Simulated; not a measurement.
# Si63 defect cell: relaxing the atoms and nudged elastic band

The task, for Si63 defect cell: 3 runs in a chain (relaxing the atoms and nudged elastic band).

Program: an electronic-structure code. Level of theory: DFT PBE, scalar-relativistic, plane waves, PAW. These are calculated values, not measurements.

## 1. The structure to begin with

It takes space group P1 (No. 1, triclinic). Conventional cell: a = 10.862 Å, b = 10.862 Å, c = 10.862 Å, α = 90.00°, β = 90.00°, γ = 90.00°. Around Si (site symmetry 1) lie 4 Si at 2.32 to 2.41 Å. Si (site symmetry 1) is surrounded by 4 Si at 2.32 to 2.39 Å. Around Si (site symmetry 1) lie 4 Si at 2.34 to 2.38 Å. Si (site symmetry 1) has 4 Si at 2.33 to 2.38 Å as nearest neighbours. Around Si (site symmetry 1) lie 4 Si at 2.32 to 2.40 Å. Si (site symmetry 1) is surrounded by 4 Si at 2.32 to 2.38 Å. Si (site symmetry 1) is surrounded by 4 Si at 2.32 to 2.37 Å. Si (site symmetry 1) has 4 Si at 2.33 to 2.40 Å as nearest neighbours. Only part of the 63 independent sites is listed.

Structure file:

```xyz
63
Lattice="10.8620 0.0000 0.0000 0.0000 10.8620 0.0000 0.0000 0.0000 10.8620" Properties=species:S:1:pos:R:3 pbc="T T T"
Si    0.0088   -0.0066    0.0486
Si   -0.0050    0.0022    5.4626
Si   -0.0182    5.4192    0.0038
Si   -0.0066    5.4071    5.4269
Si    5.4238    0.0121   -0.0333
Si    5.4170    0.0230    5.4681
Si    5.4008    5.4439   -0.0196
Si   -0.0171    2.6981    2.7070
Si    0.0199    2.7297    8.1477
Si   -0.0073    8.1466    2.7134
Si    0.0159    8.1339    8.1464
Si    5.4290    2.7145    2.7205
Si    5.4350    2.7422    8.1448
Si    5.4622    8.1404    2.7059
Si    5.4330    8.1536    8.1519
Si    2.7413    0.0228    2.7254
Si    2.7088   -0.0020    8.1748
Si    2.7199    5.4048    2.7017
Si    2.7039    5.4540    8.1444
Si    8.1917    0.0131    2.7180
Si    8.1378    0.0194    8.1417
Si    8.1300    5.4424    2.7158
Si    8.1703    5.4295    8.0893
Si    2.7313    2.6779    0.0308
Si    2.7519    2.7070    5.4077
Si    2.6876    8.1640   -0.0040
Si    2.7035    8.1416    5.4728
Si    8.1534    2.7304    0.0155
Si    8.1669    2.7367    5.4168
Si    8.1422    8.1313   -0.0142
Si    8.1693    8.1365    5.4294
Si    1.3439    1.3459    1.3735
Si    1.3488    1.3481    6.7986
Si    1.3678    6.8046    1.3612
Si    1.3227    6.8014    6.7987
Si    6.8091    1.3408    1.4082
Si    6.7641    1.3723    6.7897
Si    6.7790    6.8051    1.3521
Si    6.7420    6.7654    6.7979
Si    1.4025    4.0436    4.0729
Si    1.3868    4.0854    9.4967
Si    1.3293    9.4686    4.0583
Si    1.3504    9.4593    9.4704
Si    6.7948    4.0651    4.0582
Si    6.7806    4.0570    9.5228
Si    6.8215    9.5457    4.0874
Si    6.8037    9.5335    9.5390
Si    4.1026    1.3820    4.0606
Si    4.0413    1.3753    9.5024
Si    4.0721    6.7710    4.0472
Si    4.1013    6.7981    9.4829
Si    9.5121    1.3639    4.0837
Si    9.5489    1.3571    9.4787
Si    9.5050    6.7758    4.0842
Si    9.5085    6.7957    9.4929
Si    4.0815    4.0630    1.3681
Si    4.0672    4.0509    6.7987
Si    4.0591    9.5331    1.3666
Si    4.0826    9.5063    6.7876
Si    9.4565    4.0977    1.3415
Si    9.5234    4.0605    6.7859
Si    9.4998    9.4835    1.3543
Si    9.5138    9.4960    6.7635
```

## 2. Relaxing the atoms: Si63 defect cell, no spin

Input file input.yaml:

```yaml
crystal:
  lattice:
    - [10.862, 0.0, 0.0]
    - [0.0, 10.862, 0.0]
    - [0.0, 0.0, 10.862]
  atoms:
    - { symbol: Si, position: [0.000812424, -0.0006092251, 0.0044757341] }
    - { symbol: Si, position: [-0.0004641726, 0.0002018226, 0.5029137933] }
    - { symbol: Si, position: [-0.0016741528, 0.4989106303, 0.0003454304] }
    - { symbol: Si, position: [-0.0006073835, 0.4978037845, 0.4996227647] }
    - { symbol: Si, position: [0.4993392949, 0.0011111611, -0.0030653444] }
    - { symbol: Si, position: [0.4987107733, 0.002120035, 0.5034198693] }
    - { symbol: Si, position: [0.497217493, 0.5011873458, -0.0018055752] }
    - { symbol: Si, position: [-0.0015777079, 0.248394625, 0.249222044] }
    - { symbol: Si, position: [0.0018347263, 0.2513117681, 0.7501089012] }
    - { symbol: Si, position: [-0.0006689576, 0.7500060557, 0.2498049522] }
    - { symbol: Si, position: [0.0014602344, 0.7488370988, 0.7499885934] }
    - { symbol: Si, position: [0.4998139061, 0.249903686, 0.2504588799] }
    - { symbol: Si, position: [0.5003639479, 0.252457832, 0.7498400376] }
    - { symbol: Si, position: [0.5028752206, 0.7494368385, 0.249120362] }
    - { symbol: Si, position: [0.5001854874, 0.7506544623, 0.7504964323] }
    - { symbol: Si, position: [0.2523788683, 0.0020978512, 0.250910404] }
    - { symbol: Si, position: [0.2493807103, -0.0001852593, 0.7526024637] }
    - { symbol: Si, position: [0.2504073911, 0.4975864976, 0.2487303163] }
    - { symbol: Si, position: [0.2489366355, 0.5021215334, 0.7498026809] }
    - { symbol: Si, position: [0.7541614929, 0.0012090213, 0.2502298045] }
    - { symbol: Si, position: [0.7491977464, 0.0017900558, 0.749556783] }
    - { symbol: Si, position: [0.7484825567, 0.5010460923, 0.2500234917] }
    - { symbol: Si, position: [0.7521893956, 0.499864494, 0.7447345094] }
    - { symbol: Si, position: [0.2514534458, 0.2465425504, 0.0028332833] }
    - { symbol: Si, position: [0.2533536453, 0.249213715, 0.4978554559] }
    - { symbol: Si, position: [0.2474275934, 0.7516068028, -0.0003721565] }
    - { symbol: Si, position: [0.2488982509, 0.7495517958, 0.5038455435] }
    - { symbol: Si, position: [0.7506387762, 0.2513730933, 0.0014305056] }
    - { symbol: Si, position: [0.7518752, 0.2519542468, 0.4986918313] }
    - { symbol: Si, position: [0.7496037787, 0.7485992261, -0.0013094517] }
    - { symbol: Si, position: [0.7521018371, 0.7490761268, 0.4998542601] }
    - { symbol: Si, position: [0.1237243117, 0.1239073784, 0.126451368] }
    - { symbol: Si, position: [0.124179838, 0.124112281, 0.6259087786] }
    - { symbol: Si, position: [0.1259215381, 0.6264590731, 0.1253144254] }
    - { symbol: Si, position: [0.1217708693, 0.6261605533, 0.6259175644] }
    - { symbol: Si, position: [0.626874678, 0.123441413, 0.1296415165] }
    - { symbol: Si, position: [0.6227308302, 0.1263385256, 0.6250846165] }
    - { symbol: Si, position: [0.6241030517, 0.6265027294, 0.1244818079] }
    - { symbol: Si, position: [0.6206994627, 0.6228507117, 0.6258426774] }
    - { symbol: Si, position: [0.1291207248, 0.3722725848, 0.3749687989] }
    - { symbol: Si, position: [0.1276712089, 0.3761174191, 0.8743083763] }
    - { symbol: Si, position: [0.1223818366, 0.871720399, 0.3736228949] }
    - { symbol: Si, position: [0.1243216543, 0.8708587403, 0.8718814674] }
    - { symbol: Si, position: [0.6255591023, 0.37424693, 0.3736101444] }
    - { symbol: Si, position: [0.6242496425, 0.373503729, 0.8767078185] }
    - { symbol: Si, position: [0.6280196171, 0.87881811, 0.3763069377] }
    - { symbol: Si, position: [0.6263757183, 0.8776939707, 0.8782009737] }
    - { symbol: Si, position: [0.3776978547, 0.127232155, 0.3738314261] }
    - { symbol: Si, position: [0.3720545047, 0.1266150853, 0.874827228] }
    - { symbol: Si, position: [0.374897494, 0.623362326, 0.3726045821] }
    - { symbol: Si, position: [0.3775817835, 0.6258563819, 0.8730389751] }
    - { symbol: Si, position: [0.8757188743, 0.125562696, 0.3759608718] }
    - { symbol: Si, position: [0.8791120803, 0.1249361037, 0.8726438535] }
    - { symbol: Si, position: [0.8750672853, 0.6238098756, 0.3760100678] }
    - { symbol: Si, position: [0.8753876679, 0.6256380073, 0.8739558992] }
    - { symbol: Si, position: [0.3757616991, 0.3740604749, 0.1259524201] }
    - { symbol: Si, position: [0.3744457648, 0.3729406989, 0.6259179223] }
    - { symbol: Si, position: [0.3736998824, 0.8776585916, 0.1258156072] }
    - { symbol: Si, position: [0.375861177, 0.8751866043, 0.6248907163] }
    - { symbol: Si, position: [0.8706054175, 0.3772503601, 0.1235013589] }
    - { symbol: Si, position: [0.8767607473, 0.3738243223, 0.624736464] }
    - { symbol: Si, position: [0.8745872034, 0.8730878379, 0.1246838353] }
    - { symbol: Si, position: [0.8758770874, 0.8742373812, 0.6226724667] }
  symmetry: { detect: false }
scf:
  occupations: { method: fixed }
output:
  forces: true
  stress: false
  eigenvalues: true
kpoints:
  mp_grid: { grid: [2, 2, 2], shift: [0.5, 0.5, 0.5] }
hamiltonian:
  xc: pbe
relax:
  f_tol: 0.012
  max_steps: 120
```

Run with:

```
$ dft run input.yaml --threads 8 --pin off --max-ram 18432MiB --backend cpu --events-out ev --progress --plain --runs-dir out
```

The log of the run (excerpt; [...] marks lines left out):

```text
Warning: RAYON_NUM_THREADS=8 ignored (pool sized by the plan → 8); use --threads N
[...]
Pseudopotentials: kind: paw
Pseudopotential: Si, paw, valence charge 4, recommended cutoff 420 eV (normal), Si.paw
Functional definition: PBE
[...]
Crystal: 63 atoms, lattice volume = 1281.532 Å³
Basis set: ecut = 420 eV, 25173 PW (Γ), exchange–correlation on 150×150×150 points (8 copies of the dense FFT grid, shifted against one another)
Bands: 189, of which v1, the nominal top of the filled ones, is band 126 counted from 1 (125 counted from 0)
Symmetry: 1 space group operations
k-points: 4 of 8 (time reversal used)
[...]
    - { symbol: Si, position: [0.8735179553686181, 0.6248208392503201, 0.8733250040086064] }
    - { symbol: Si, position: [0.3754083261681589, 0.3753206974376358, 0.125822880419485] }
    - { symbol: Si, position: [0.3876774398185348, 0.38766882196085983, 0.6127545618473366] }
    - { symbol: Si, position: [0.375359439584077, 0.873454664443536, 0.12668700580712716] }
    - { symbol: Si, position: [0.37537740058011476, 0.8742755150260547, 0.6248700050898474] }
    - { symbol: Si, position: [0.8736445140244313, 0.37513208395121367, 0.12664719413199743] }
    - { symbol: Si, position: [0.8743528096066039, 0.3752769972150887, 0.6248693986590635] }
    - { symbol: Si, position: [0.8751254347565975, 0.8749415426350813, 0.1250903011871062] }
    - { symbol: Si, position: [0.8734966370040813, 0.8733076279579838, 0.6248514304288652] }
```


Relaxation path:

```
step  E - E(step 1) (eV/cell)  largest force component (eV/Å)
   1                   0.0000                          0.8023
   2                  -0.5967                          0.2895
   3                  -0.6579                          0.1327
   4                  -0.6679                          0.0094
   5                  -0.6679                          0.0095
```

Step 1 is the start.

(Continued in part 2 of 3.)

Wall time of the runs with 63 atoms in the input: PBE relaxation (2 runs), 2.7 to 2.9 min each; PBE path search, 20 min. They ran on 8 threads of AMD EPYC 7R43 (Zen 3). The times give a sense of scale, and aren't a controlled comparison. The hosts were shared with other jobs. The program was a development build.
